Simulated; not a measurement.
# LiNdO2: the cost of one run

Computed with an electronic-structure code (DFT PBE, scalar-relativistic, plane waves, PAW; 4f electrons in the core of a trivalent norm-conserving potential, unless a step's input says otherwise).

### Step 1. The structure to begin with

It takes space group P6/mmm (No. 191, hexagonal). Conventional cell: a = 3.271 Å, b = 3.271 Å, c = 6.848 Å, α = 90.00°, β = 90.00°, γ = 120.00°. Around Li (site symmetry 6/mmm) lie 6 O at 1.89 Å. Around Nd (site symmetry 6/mmm) lie 6 Nd at 3.27 Å and 2 Li at 3.42 Å. O (site symmetry -6m2) has 3 Li at 1.89 Å and 3 O at 1.89 Å as nearest neighbours.

As a file:

```xyz
4
Lattice="3.2714 0.0000 0.0000 -1.6357 2.8332 0.0000 0.0000 0.0000 6.8482" Properties=species:S:1:pos:R:3 pbc="T T T"
Li    0.0000    0.0000    3.4241
Nd    0.0000    0.0000    0.0000
O     0.0000    1.8888    3.4241
O     1.6357    0.9444    3.4241
```

Recipe of the guess: random cell by space group and Wyckoff sites (P6/mmm, No. 191). Its size is a rough estimate.

### Step 2. Probe: one point on a coarse mesh

Input file input.yaml:

```yaml
crystal:
  lattice:
    - [3.27144841, 0.0, 0.0]
    - [-1.6357242, 2.83315743, 0.0]
    - [0.0, 0.0, 6.84818412]
  atoms:
    - { symbol: Li, position: [0.0, 0.0, 0.5] }
    - { symbol: Nd, position: [0.0, 0.0, 0.0] }
    - { symbol: O, position: [0.33333333, 0.66666667, 0.5] }
    - { symbol: O, position: [0.66666667, 0.33333333, 0.5] }
basis:
  ecutwfc: 660
kpoints:
  mp_grid: { grid: [6, 6, 4] }
hamiltonian:
  xc: pbe
  pseudopotentials:
    kind: paw
    paw: { Nd: "pseudopotentials/pbe/nc/lanthanide_3plus/Nd.nc.paw" }
scf:
  occupations: { method: gaussian, width: 0.1 }
  lower_state_search: "off"
output:
  forces: true
  stress: true
  eigenvalues: true
```

On the command line:

```bash
$ dft run input.yaml --threads 1 --pin off --max-ram 2560MiB --backend cpu --events-out ev --progress --plain --runs-dir out
```

What time and memory should one allow on 1 thread of Arm Neoverse V1, shared host?

About 3.8 s, with a peak of 0.33 GiB.
